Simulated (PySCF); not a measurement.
# RuH6O6−: ligand-field states, part 2 of 3

PySCF 2.14.0. Atoms count from 0. Earlier steps stand in the parts before.

## Step 5: Ligand-field states: state-averaged CASSCF (bond length × 0.98) in water

What the job is given:

```
{"job": {"kind": "lf", "basis": {"metal": "x2c-TZVPall", "ligand": "x2c-SVPall"}, "nevpt": true, "solvent": "water", "reuse": true}, "charge": -1, "metal": "Ru", "open_shell": "d3"}
Ru     0.000000     0.000000     0.000000
O      0.000000     0.000000     1.857100
H      0.800000     0.000000     2.397100
O      0.000000     0.000000    -1.857100
H     -0.800000     0.000000    -2.397100
O      1.857100     0.000000     0.000000
H      2.397100     0.800000     0.000000
O     -1.857100     0.000000     0.000000
H     -2.397100    -0.800000     0.000000
O      0.000000     1.857100     0.000000
H      0.000000     2.397100     0.800000
O     -0.000000    -1.857100     0.000000
H     -0.000000    -2.397100    -0.800000
```

Method: state-averaged CASSCF of the metal d shell, SC-NEVPT2 on the averaged canonical orbitals, state-interaction spin-orbit coupling.

Output:

```text
basis functions 177, electrons 99, active (3e, 5o)
start from the orbitals of the previous structure
stage 1: DIIS on the effective Fock matrix, level shift 0.30
cycle   1  E = -4978.4376344038  dE = -4.978e+03  max|g| = 5.517e+00
cycle   2  E = -4980.3734188058  dE = -1.936e+00  max|g| = 4.063e-01
cycle   3  E = -4980.4270729284  dE = -5.365e-02  max|g| = 7.356e-02
cycle   4  E = -4980.4238404500  dE =  3.232e-03  max|g| = 9.405e-02
cycle   5  E = -4980.4309112813  dE = -7.071e-03  max|g| = 4.729e-02
cycle   6  E = -4980.4337579900  dE = -2.847e-03  max|g| = 8.137e-03
cycle   7  E = -4980.4339069601  dE = -1.490e-04  max|g| = 5.791e-03
cycle   8  E = -4980.4339669250  dE = -5.996e-05  max|g| = 2.214e-03
cycle   9  E = -4980.4339798767  dE = -1.295e-05  max|g| = 7.869e-04
cycle  10  E = -4980.4339821455  dE = -2.269e-06  max|g| = 4.384e-04
...
cycle  33  E = -4980.4339833078  dE = -1.690e-09  max|g| = 5.492e-05
cycle  34  E = -4980.4339833089  dE = -1.141e-09  max|g| = 5.104e-05
cycle  35  E = -4980.4339833105  dE = -1.548e-09  max|g| = 4.182e-05
cycle  36  E = -4980.4339833118  dE = -1.308e-09  max|g| = 3.291e-05
cycle  37  E = -4980.4339833120  dE = -1.992e-10  max|g| = 3.087e-05
cycle  38  E = -4980.4339833121  dE = -8.458e-11  max|g| = 3.083e-05
cycle  39  E = -4980.4339833122  dE = -1.128e-10  max|g| = 3.039e-05
cycle  40  E = -4980.4339833131  dE = -8.658e-10  max|g| = 2.631e-05
stage 2: quasi-Newton rotations from the point of smallest gradient
cycle  42  E = -4980.4339833140  dE = -9.759e-10  max|g| = 1.454e-05
cycle  43  E = -4980.4339833145  dE = -4.666e-10  max|g| = 5.972e-06
converged average energy = -4980.4339833145

 mult deg   label        CASSCF/cm-1   NEVPT2/cm-1
   4   1   4Ag                 0.0           0.0
   2   2   2Eg             12782.3       11170.7
   2   2   2Eg             14378.5       11480.3
   2   1   2Ag             14850.8       11903.9
   2   1   2Ag             21767.7       17623.7
   2   2   2Eg             22437.3       18303.2
   4   2   4Eg             43221.8       43882.1
   4   1   4Ag             43654.1       44276.9
   4   1   4Ag             51161.8       48574.6
   4   2   4Eg             51495.7       48808.8
   2   1   2Ag             53974.2       52948.3
   2   2   2Eg             54550.0       53254.7
   2   1   2Ag             54829.9       53610.3
   2   1   2Ag             55759.5       54078.9
   2   2   2Eg             55906.7       54226.6
   2   2   2Eg             58146.2       55797.6
   2   1   2Ag             60634.7       56867.7
   2   2   2Eg             60840.1       56935.6
   2   2   2Eg             64358.8       59136.1
   2   1   2Ag             64527.2       59273.5
   2   1   2Ag             68595.3       60972.4
   2   2   2Eg             77732.5       68429.2
   4   2   4Eg             87665.7       88471.9
   4   1   4Ag             89176.6       89809.3
   2   2   2Eg             97247.4       96486.8
   2   1   2Ag             98937.2       96750.8
   2   2   2Eg             99251.6       96854.3
   2   1   2Ag             98045.3       96992.8
   2   1   2Ag            103500.4       99445.4
   2   2   2Eg            103627.4       99629.4
   2   2   2Eg            117687.6      106994.1
   2   1   2Ag            118831.5      107974.8
   2   2   2Eg            143879.2      141252.2

spin-orbit levels / cm-1
      0.00  x2  4Ag 0.99
     17.34  x2  4Ag 1.00
  11118.81  x2  2Eg 0.97
  11161.40  x2  2Eg 0.98
  11396.05  x2  2Eg 0.97
  11484.74  x2  2Eg 0.87 2Ag 0.10
  11903.15  x2  2Ag 0.88 2Eg 0.11
  17906.86  x2  2Ag 0.97
  18490.02  x2  2Eg 0.97
  18597.60  x2  2Eg 0.99
  43613.30  x2  4Eg 0.88 4Ag 0.12
  43770.54  x2  4Eg 0.94 4Ag 0.04
  43916.55  x2  4Eg 0.81 4Ag 0.17
  44196.04  x2  4Eg 0.95
  44319.45  x2  4Ag 0.79 4Eg 0.17 4Ag 0.03
  44467.23  x2  4Ag 0.81 4Eg 0.18
  48476.08  x2  4Ag 0.50 4Eg 0.46
  48735.75  x2  4Ag 0.78 4Eg 0.18
  48769.12  x2  4Eg 0.82 4Ag 0.16
  48956.14  x2  4Eg 0.68 4Ag 0.30
  49080.79  x2  4Eg 0.79 4Ag 0.18
  49178.79  x2  4Eg 0.97
  53026.25  x2  2Ag 0.59 2Eg 0.28 2Ag 0.05
  53210.37  x2  2Eg 0.66 2Ag 0.29
  53329.36  x2  2Eg 0.92 2Eg 0.03
  53602.50  x2  2Ag 0.82 2Ag 0.04 2Eg 0.04
  53973.59  x2  2Ag 0.48 2Eg 0.43 2Ag 0.06
  54428.93  x2  2Eg 0.46 2Ag 0.43 2Ag 0.08
  54539.76  x2  2Eg 0.95
  56046.25  x2  2Eg 0.95
```

Wall time 23 s (1 thread of Arm Neoverse V2, shared host); peak memory 0.56 GiB.

Warnings kept with the result: strongly covalent, metal-shell active space is small for this complex.

In short:

```csv
quantity,value
spin-orbit constant ζ,1032 cm⁻¹
```

Powder susceptibility:

```csv
T (K),χT (cm³ K/mol),μ(eff)
2,1.196,3.09
20,1.722,3.71
100,1.801,3.79
300,1.807,3.80
```

## Step 6: Ligand-field states: state-averaged CASSCF (bond length × 1.02) in water

What the job is given:

```
{"job": {"kind": "lf", "basis": {"metal": "x2c-TZVPall", "ligand": "x2c-SVPall"}, "nevpt": true, "solvent": "water", "reuse": true}, "charge": -1, "metal": "Ru", "open_shell": "d3"}
Ru     0.000000     0.000000     0.000000
O      0.000000     0.000000     1.932900
H      0.800000     0.000000     2.472900
O      0.000000     0.000000    -1.932900
H     -0.800000     0.000000    -2.472900
O      1.932900     0.000000     0.000000
H      2.472900     0.800000     0.000000
O     -1.932900     0.000000     0.000000
H     -2.472900    -0.800000     0.000000
O      0.000000     1.932900     0.000000
H      0.000000     2.472900     0.800000
O     -0.000000    -1.932900     0.000000
H     -0.000000    -2.472900    -0.800000
```

Method: state-averaged CASSCF of the metal d shell, SC-NEVPT2 on the averaged canonical orbitals, state-interaction spin-orbit coupling.

Output:

```text
basis functions 177, electrons 99, active (3e, 5o)
start from the orbitals of the previous structure
stage 1: DIIS on the effective Fock matrix, level shift 0.30
cycle   1  E = -4978.1379365024  dE = -4.978e+03  max|g| = 6.308e+00
cycle   2  E = -4980.3936673672  dE = -2.256e+00  max|g| = 4.123e-01
cycle   3  E = -4980.4615478124  dE = -6.788e-02  max|g| = 9.414e-02
cycle   4  E = -4980.4486821496  dE =  1.287e-02  max|g| = 1.434e-01
cycle   5  E = -4980.4619037775  dE = -1.322e-02  max|g| = 8.904e-02
cycle   6  E = -4980.4704060203  dE = -8.502e-03  max|g| = 3.477e-02
cycle   7  E = -4980.4721494016  dE = -1.743e-03  max|g| = 7.325e-03
cycle   8  E = -4980.4723239616  dE = -1.746e-04  max|g| = 4.760e-03
cycle   9  E = -4980.4723926789  dE = -6.872e-05  max|g| = 4.400e-03
cycle  10  E = -4980.4724219474  dE = -2.927e-05  max|g| = 3.541e-03
cycle  11  E = -4980.4724266225  dE = -4.675e-06  max|g| = 3.641e-03
cycle  12  E = -4980.4724327851  dE = -6.163e-06  max|g| = 3.292e-03
cycle  13  E = -4980.4724408083  dE = -8.023e-06  max|g| = 2.692e-03
cycle  14  E = -4980.4724424491  dE = -1.641e-06  max|g| = 2.560e-03
cycle  15  E = -4980.4724407285  dE =  1.721e-06  max|g| = 2.564e-03
cycle  16  E = -4980.4724410214  dE = -2.929e-07  max|g| = 2.187e-03
cycle  17  E = -4980.4724411610  dE = -1.396e-07  max|g| = 2.508e-03
cycle  18  E = -4980.4724404959  dE =  6.651e-07  max|g| = 2.482e-03
cycle  19  E = -4980.4724399787  dE =  5.171e-07  max|g| = 2.831e-03
cycle  20  E = -4980.4724392590  dE =  7.198e-07  max|g| = 2.838e-03
cycle  21  E = -4980.4724371842  dE =  2.075e-06  max|g| = 2.943e-03
cycle  22  E = -4980.4724348317  dE =  2.353e-06  max|g| = 2.990e-03
cycle  23  E = -4980.4724409845  dE = -6.153e-06  max|g| = 2.642e-03
cycle  24  E = -4980.4724439342  dE = -2.950e-06  max|g| = 2.275e-03
cycle  25  E = -4980.4724464093  dE = -2.475e-06  max|g| = 1.955e-03
cycle  26  E = -4980.4724479050  dE = -1.496e-06  max|g| = 1.804e-03
stage 2: quasi-Newton rotations from the point of smallest gradient
cycle  28  E = -4980.4724531536  dE = -5.249e-06  max|g| = 1.066e-03
cycle  29  E = -4980.4724557098  dE = -2.556e-06  max|g| = 5.303e-04
cycle  30  E = -4980.4724562641  dE = -5.542e-07  max|g| = 2.005e-04
cycle  31  E = -4980.4724563775  dE = -1.134e-07  max|g| = 6.925e-05
cycle  32  E = -4980.4724564047  dE = -2.724e-08  max|g| = 2.228e-05
cycle  33  E = -4980.4724564072  dE = -2.438e-09  max|g| = 7.300e-06
converged average energy = -4980.4724564072

 mult deg   label        CASSCF/cm-1   NEVPT2/cm-1
   4   1   4Ag                 0.0           0.0
   2   2   2Eg             12900.4       11399.8
   2   2   2Eg             14515.7       11643.0
   2   1   2Ag             15026.7       12119.1
   2   1   2Ag             21789.0       17810.8
   2   2   2Eg             22518.4       18570.5
   4   2   4Eg             37072.9       38430.2
   4   1   4Ag             37526.2       38828.9
   4   1   4Ag             44908.2       43065.5
   4   2   4Eg             45309.9       43364.2
   2   1   2Ag             47950.0       47576.6
   2   2   2Eg             48410.4       47741.5
   2   1   2Ag             48721.6       48134.3
   2   1   2Ag             49698.9       48672.3
   2   2   2Eg             49876.2       48833.1
   2   2   2Eg             52161.1       50447.4
   2   1   2Ag             54444.5       51361.5
   2   2   2Eg             54704.5       51456.1
   2   2   2Eg             58431.1       53783.5
   2   1   2Ag             58610.4       53947.3
   2   1   2Ag             62588.4       55611.6
   2   2   2Eg             71795.9       63203.2
   4   2   4Eg             75517.7       77407.7
   4   1   4Ag             77141.8       78801.3
   2   2   2Eg             85079.6       85334.6
   2   1   2Ag             86768.3       85578.9
   2   2   2Eg             87107.8       85638.9
   2   1   2Ag             85906.6       85824.8
   2   1   2Ag             91413.6       88229.9
   2   2   2Eg             91510.9       88416.5
   2   2   2Eg            105593.9       95768.1
   2   1   2Ag            106808.0       96761.2
   2   2   2Eg            125884.5      124177.4

spin-orbit levels / cm-1
      0.00  x2  4Ag 0.99
     18.77  x2  4Ag 0.99
  11341.67  x2  2Eg 0.96
  11384.39  x2  2Eg 0.97
  11551.27  x2  2Eg 0.96
  11648.06  x2  2Eg 0.87 2Ag 0.09
  12113.15  x2  2Ag 0.88 2Eg 0.10
  18093.80  x2  2Ag 0.97
  18737.02  x2  2Eg 0.96
  18875.68  x2  2Eg 0.98
  38166.03  x2  4Eg 0.88 4Ag 0.11
  38324.89  x2  4Eg 0.94 4Ag 0.04
  38474.72  x2  4Eg 0.81 4Ag 0.17
  38755.62  x2  4Eg 0.95
  38870.83  x2  4Ag 0.79 4Eg 0.16 4Ag 0.03
  39023.92  x2  4Ag 0.81 4Eg 0.18
  43028.15  x2  4Ag 0.60 4Eg 0.37
  43268.37  x2  4Ag 0.84 4Eg 0.12
  43332.10  x2  4Eg 0.81 4Ag 0.17
  43492.43  x2  4Eg 0.78 4Ag 0.20
  43624.59  x2  4Eg 0.85 4Ag 0.12
  43732.93  x2  4Eg 0.97
  47590.14  x2  2Eg 0.62 2Ag 0.26 2Ag 0.05
  47767.64  x2  2Ag 0.59 2Eg 0.32
  47830.46  x2  2Eg 0.92
  48137.76  x2  2Ag 0.82 2Ag 0.04 2Ag 0.03
  48570.25  x2  2Ag 0.47 2Eg 0.43 2Ag 0.07
  49032.41  x2  2Eg 0.46 2Ag 0.44 2Ag 0.07
  49160.35  x2  2Eg 0.95
  50694.17  x2  2Eg 0.95
```

It took 19 s on 1 thread of Arm Neoverse V2, shared host; peak memory 0.53 GiB.

Warnings kept with the result: strongly covalent, metal-shell active space is small for this complex.

Key values:

```csv
quantity,value
spin-orbit constant ζ,1022 cm⁻¹
```

Powder susceptibility:

```csv
T (K),χT (cm³ K/mol),μ(eff)
2,1.180,3.07
20,1.700,3.69
100,1.790,3.78
300,1.798,3.79
```

## Step 7: Ligand-field states: state-averaged CASSCF (bond length × 1.05) in water

What the job is given:

```
{"job": {"kind": "lf", "basis": {"metal": "x2c-TZVPall", "ligand": "x2c-SVPall"}, "nevpt": true, "solvent": "water", "reuse": true}, "charge": -1, "metal": "Ru", "open_shell": "d3"}
Ru     0.000000     0.000000     0.000000
O      0.000000     0.000000     1.989800
H      0.800000     0.000000     2.529800
O      0.000000     0.000000    -1.989800
H     -0.800000     0.000000    -2.529800
O      1.989800     0.000000     0.000000
H      2.529800     0.800000     0.000000
O     -1.989800     0.000000     0.000000
H     -2.529800    -0.800000     0.000000
O      0.000000     1.989800     0.000000
H      0.000000     2.529800     0.800000
O     -0.000000    -1.989800     0.000000
H     -0.000000    -2.529800    -0.800000
```

Level: state-averaged CASSCF of the metal d shell, SC-NEVPT2 on the averaged canonical orbitals, state-interaction spin-orbit coupling.

Output:

```text
basis functions 177, electrons 99, active (3e, 5o)
start from the orbitals of the previous structure
stage 1: DIIS on the effective Fock matrix, level shift 0.30
cycle   1  E = -4979.5391344817  dE = -4.980e+03  max|g| = 4.048e+00
cycle   2  E = -4980.4397837921  dE = -9.006e-01  max|g| = 2.640e-01
cycle   3  E = -4980.4698894390  dE = -3.011e-02  max|g| = 4.130e-02
cycle   4  E = -4980.4710698061  dE = -1.180e-03  max|g| = 3.740e-02
cycle   5  E = -4980.4724813109  dE = -1.412e-03  max|g| = 1.915e-02
cycle   6  E = -4980.4730511336  dE = -5.698e-04  max|g| = 5.169e-03
cycle   7  E = -4980.4730384683  dE =  1.267e-05  max|g| = 8.145e-03
cycle   8  E = -4980.4731036928  dE = -6.522e-05  max|g| = 4.144e-03
cycle   9  E = -4980.4731195975  dE = -1.590e-05  max|g| = 2.404e-03
cycle  10  E = -4980.4731257819  dE = -6.184e-06  max|g| = 1.313e-03
cycle  11  E = -4980.4731276300  dE = -1.848e-06  max|g| = 8.738e-04
cycle  12  E = -4980.4731282916  dE = -6.617e-07  max|g| = 6.734e-04
cycle  13  E = -4980.4731286256  dE = -3.339e-07  max|g| = 5.360e-04
cycle  14  E = -4980.4731288200  dE = -1.944e-07  max|g| = 4.197e-04
cycle  15  E = -4980.4731289932  dE = -1.732e-07  max|g| = 3.146e-04
cycle  16  E = -4980.4731290487  dE = -5.552e-08  max|g| = 2.826e-04
cycle  17  E = -4980.4731290395  dE =  9.191e-09  max|g| = 2.636e-04
cycle  18  E = -4980.4731290033  dE =  3.620e-08  max|g| = 2.608e-04
cycle  19  E = -4980.4731289554  dE =  4.786e-08  max|g| = 3.336e-04
cycle  20  E = -4980.4731288843  dE =  7.108e-08  max|g| = 4.279e-04
cycle  21  E = -4980.4731287863  dE =  9.802e-08  max|g| = 5.493e-04
cycle  22  E = -4980.4731286420  dE =  1.443e-07  max|g| = 6.003e-04
cycle  23  E = -4980.4731283992  dE =  2.428e-07  max|g| = 7.182e-04
cycle  24  E = -4980.4731279980  dE =  4.012e-07  max|g| = 7.891e-04
cycle  25  E = -4980.4731271507  dE =  8.473e-07  max|g| = 1.047e-03
cycle  26  E = -4980.4731256727  dE =  1.478e-06  max|g| = 1.338e-03
stage 2: quasi-Newton rotations from the point of smallest gradient
cycle  29  E = -4980.4731291388  dE = -1.355e-07  max|g| = 1.889e-04
cycle  30  E = -4980.4731292104  dE = -7.160e-08  max|g| = 5.084e-05
cycle  31  E = -4980.4731292259  dE = -1.555e-08  max|g| = 3.502e-05
cycle  32  E = -4980.4731292292  dE = -3.284e-09  max|g| = 1.315e-05
cycle  33  E = -4980.4731292299  dE = -7.067e-10  max|g| = 4.536e-06
converged average energy = -4980.4731292299

 mult deg   label        CASSCF/cm-1   NEVPT2/cm-1
   4   1   4Ag                 0.0           0.0
   2   2   2Eg             12952.7       11559.3
   2   2   2Eg             14583.3       11716.5
   2   1   2Ag             15124.1       12237.3
   2   1   2Ag             21746.3       17896.1
   2   2   2Eg             22520.6       18730.7
   4   2   4Eg             33254.2       35164.4
   4   1   4Ag             33728.2       35565.1
   4   1   4Ag             40962.3       39696.4
   4   2   4Eg             41419.5       40052.9
   2   1   2Ag             44188.4       44323.4
   2   2   2Eg             44510.3       44336.2
   2   1   2Ag             44853.5       44763.6
   2   1   2Ag             45886.6       45381.0
   2   2   2Eg             46090.4       45548.3
   2   2   2Eg             48414.1       47186.9
   2   1   2Ag             50475.7       47916.2
   2   2   2Eg             50779.9       48038.1
   2   2   2Eg             54670.7       50469.5
   2   1   2Ag             54860.0       50660.6
   2   1   2Ag             58766.1       52252.5
   2   2   2Eg             67993.0       59943.1
   4   2   4Eg             68040.6       70668.7
   4   1   4Ag             69759.9       72100.5
   2   2   2Eg             77512.3       78425.9
   2   2   2Eg             79546.4       78651.5
   2   1   2Ag             79190.7       78652.4
   2   1   2Ag             78359.2       78878.4
   2   1   2Ag             83868.9       81205.1
   2   2   2Eg             83941.2       81393.8
   2   2   2Eg             97943.0       88574.3
   2   1   2Ag             99220.6       89568.3
   2   2   2Eg            114831.9      113346.6

spin-orbit levels / cm-1
      0.00  x2  4Ag 0.99
     19.91  x2  4Ag 0.99
  11494.11  x2  2Eg 0.95
  11535.05  x2  2Eg 0.90 2Eg 0.09
  11624.50  x2  2Eg 0.89 2Eg 0.09
  11723.78  x2  2Eg 0.87 2Ag 0.08 2Eg 0.04
  12226.96  x2  2Ag 0.89 2Eg 0.10
  18176.88  x2  2Ag 0.96
  18879.57  x2  2Eg 0.96
  19041.64  x2  2Eg 0.98
  34903.57  x2  4Eg 0.88 4Ag 0.11
  35062.86  x2  4Eg 0.94 4Ag 0.04
  35215.26  x2  4Eg 0.81 4Ag 0.17
  35496.57  x2  4Eg 0.95
  35603.63  x2  4Ag 0.79 4Eg 0.16 4Ag 0.04
  35762.12  x2  4Ag 0.81 4Eg 0.18
  39703.53  x2  4Ag 0.68 4Eg 0.28
  39929.68  x2  4Ag 0.87 4Eg 0.09
  40022.21  x2  4Eg 0.81 4Ag 0.16
  40172.53  x2  4Eg 0.85 4Ag 0.12
  40306.35  x2  4Eg 0.88 4Ag 0.08
  40420.34  x2  4Eg 0.97
  44219.45  x2  2Eg 0.83 2Ag 0.08 2Ag 0.04
  44435.76  x2  2Eg 0.93
  44476.21  x2  2Ag 0.72 2Eg 0.12 2Eg 0.05
  44777.99  x2  2Ag 0.81 2Ag 0.07 2Ag 0.03
  45279.77  x2  2Ag 0.46 2Eg 0.43 2Ag 0.08
  45744.50  x2  2Eg 0.46 2Ag 0.45 2Ag 0.06
  45884.22  x2  2Eg 0.95
  47428.57  x2  2Eg 0.94
```

It took 19 s on 1 thread of Arm Neoverse V2, shared host; peak memory 0.53 GiB.

Warnings kept with the result: strongly covalent, metal-shell active space is small for this complex.

Key values:

```csv
quantity,value
spin-orbit constant ζ,1012 cm⁻¹
```

Powder susceptibility:

```csv
T (K),χT (cm³ K/mol),μ(eff)
2,1.169,3.06
20,1.683,3.67
100,1.783,3.78
300,1.792,3.79
```

(Part 2 of 3 ends here.)
